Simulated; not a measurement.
# CrSiGe3: the cost of one run

Computed with an electronic-structure code (DFT PBE, scalar-relativistic, plane waves, PAW, unless a step's input says otherwise).

1 further run of the same task is left out (set aside as unsound or not needed).

**1. The structure to begin with**

It takes space group Pm-3m (No. 221, cubic). The conventional cell has a = 4.772 Å, b = 4.772 Å, c = 4.772 Å, α = 90.00°, β = 90.00°, γ = 90.00°. Cr (site symmetry m-3m) is surrounded by 12 Ge at 3.37 Å. Si (site symmetry m-3m) has 6 Ge at 2.39 Å as nearest neighbours. Ge (site symmetry 4/mmm) is surrounded by 2 Si at 2.39 Å.

Structure file:

```cif
data_structure
_symmetry_space_group_name_H-M 'P 1'
_symmetry_Int_Tables_number 1
_cell_length_a 4.7718
_cell_length_b 4.7718
_cell_length_c 4.7718
_cell_angle_alpha 90.000
_cell_angle_beta 90.000
_cell_angle_gamma 90.000
_cell_volume 108.66
loop_
_atom_site_label
_atom_site_type_symbol
_atom_site_fract_x
_atom_site_fract_y
_atom_site_fract_z
_atom_site_occupancy
Cr1 Cr 0.00000 0.00000 0.00000 1
Si1 Si 0.50000 0.50000 0.50000 1
Ge1 Ge 0.00000 0.50000 0.50000 1
Ge2 Ge 0.50000 0.50000 0.00000 1
Ge3 Ge 0.50000 0.00000 0.50000 1
```

The cell was relaxed beforehand at this level, from a database cell with other species swapped in; it needn't be the stable form of this composition. At a tolerance of 0.05 Å it has space group Pm-3m (No. 221); it has 21.73 Å³/atom, an uncorrected energy of +0.88 eV/atom over the elements.

**2. Bands, states and charges**

Contents of input.yaml:

```yaml
crystal:
  lattice:
    - [4.7718274089, 0.0, 0.0]
    - [0.0, 4.7718274089, 0.0]
    - [0.0, 0.0, 4.7718274089]
  atoms:
    - { symbol: Cr, position: [0.0, 0.0, 0.0], spin: 4.71 }
    - { symbol: Si, position: [0.5, 0.5, 0.5] }
    - { symbol: Ge, position: [0.0, 0.5, 0.5] }
    - { symbol: Ge, position: [0.5, 0.5, 0.0] }
    - { symbol: Ge, position: [0.5, 0.0, 0.5] }
basis:
  ecutwfc: 420
kpoints:
  mp_grid: { grid: [8, 8, 8] }
  band_path:
    path:
      - [[0.0, 0.0, 0.0], [0.0, 0.5, 0.0], [0.5, 0.5, 0.0], [0.0, 0.0, 0.0], [0.5, 0.5, 0.5], [0.0, 0.5, 0.0]]
      - [[0.5, 0.5, 0.5], [0.5, 0.5, 0.0]]
    npoints: 14
hamiltonian:
  xc: pbe
scf:
  occupations: { method: gaussian, width: 0.1 }
  n_extra_bands: 12
output:
  forces: true
  stress: true
  eigenvalues: true
  populations: true
  dos: { projected: true, de: 0.02, nscf_kmesh: { grid: [10, 10, 10] } }
  bader: true
magnetization:
  spin_polarized: true
checkpoint:
  read: start.run
  write: ck
  compress: false
  write_wavefunctions: false
  write_every: 100000
```

Command:

```console
$ dft run input.yaml --threads 1 --pin off --max-ram 2560MiB --backend cpu --events-out ev --progress --plain --runs-dir out
```

Q: Estimate wall time and peak memory on 1 thread of Intel Xeon at 2.50GHz (Skylake/Cascade Lake), shared host.

About 3.9 min, with a peak of 0.63 GiB.
